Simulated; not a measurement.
Task: an atomisation energy of C₃H₆Se, SMILES CCC=[Se], with the program's Python interface. Give the script and its output. Use (for the species named): MP2, cc-pVDZ basis, multiplicity 1.

```
atom    x (Å)    y (Å)    z (Å)
   C  -0.9257   0.6422  -0.0642
   C  -0.0935  -0.6291  -0.1665
   C   1.2674  -0.4082   0.4091
  Se   2.1449   0.8973  -0.4532
   H  -1.0455   0.9403   0.9996
   H  -1.9319   0.4631  -0.4983
   H  -0.4388   1.4688  -0.6250
   H   0.0081  -0.9221  -1.2327
   H  -0.6009  -1.4505   0.3833
   H   1.6159  -1.0019   1.2478
```

Script `tae_c3h6se.py`:
```python
"""Atomisation energy of C3H6Se at the given geometry."""

from collections import Counter

import dft as az


def total_energy(molecule, charge=0, unpaired=0):
    calc = (
        molecule.calculation()
        .basis(gaussian="cc-pVDZ")
        .correlation("MP2")
    )
    if charge:
        calc = calc.charge(charge)
    if unpaired:
        calc = calc.spin("collinear", total=unpaired)
    return calc.run(threads=1, pin="off").report["free_energy_ev"]

GEOMETRY = """
C    -0.92570    0.64220   -0.06420
C    -0.09350   -0.62910   -0.16650
C     1.26740   -0.40820    0.40910
Se    2.14490    0.89730   -0.45320
H    -1.04550    0.94030    0.99960
H    -1.93190    0.46310   -0.49830
H    -0.43880    1.46880   -0.62500
H     0.00810   -0.92210   -1.23270
H    -0.60090   -1.45050    0.38330
H     1.61590   -1.00190    1.24780
"""


def main() -> None:
    c3h6se = az.Crystal.molecule()
    for line in GEOMETRY.strip().splitlines():
        symbol, *xyz = line.split()
        c3h6se = c3h6se.atom(symbol, [float(v) for v in xyz])

    # unpaired electrons of the ground-state atoms
    unpaired = {"C": 2, "Se": 2, "H": 1}
    counts = Counter(site.symbol for site in c3h6se.cartesian_sites)
    atom_energy = {s: total_energy(az.Crystal.molecule().atom(s, (0, 0, 0)), 0, unpaired[s]) for s in counts}
    whole = total_energy(c3h6se, 0, 0)
    for s, e in atom_energy.items():
        print(f"{s:2s} x{counts[s]}  {e:14.5f} eV")
    print(f"C3H6Se: {whole:.5f} eV")
    split = sum(counts[s] * e for s, e in atom_energy.items()) - whole
    print(f"atomisation energy (no zero-point term): {23.060548 * split:.1f} kcal/mol, {split / sum(counts.values()):.3f} eV an atom")


if __name__ == "__main__":
    main()
```

```console
$ python tae_c3h6se.py
C  x3     -1026.91171 eV
Se x1    -65304.13025 eV
H  x6       -13.58606 eV
C3H6Se: -68502.73841 eV
atomisation energy (no zero-point term): 838.4 kcal/mol, 3.636 eV an atom
```

838.4 kcal/mol from the electronic energies, without the zero-point term.

Total energies depend on the basis set; only differences at equal settings carry meaning. The geometry is a force-field or estimated start, not a minimum of this method, and the basis set is short of its limit. All parts are taken at fixed geometry, without zero-point energy. In double-zeta sets correlated atomisation energies come out some 10 to 15 % low. The spin-orbit lowering of heavy atoms is left out. Timing: 5.8 s on 1 thread of Arm Neoverse N1 (shared host), peak memory 0.27 GiB.
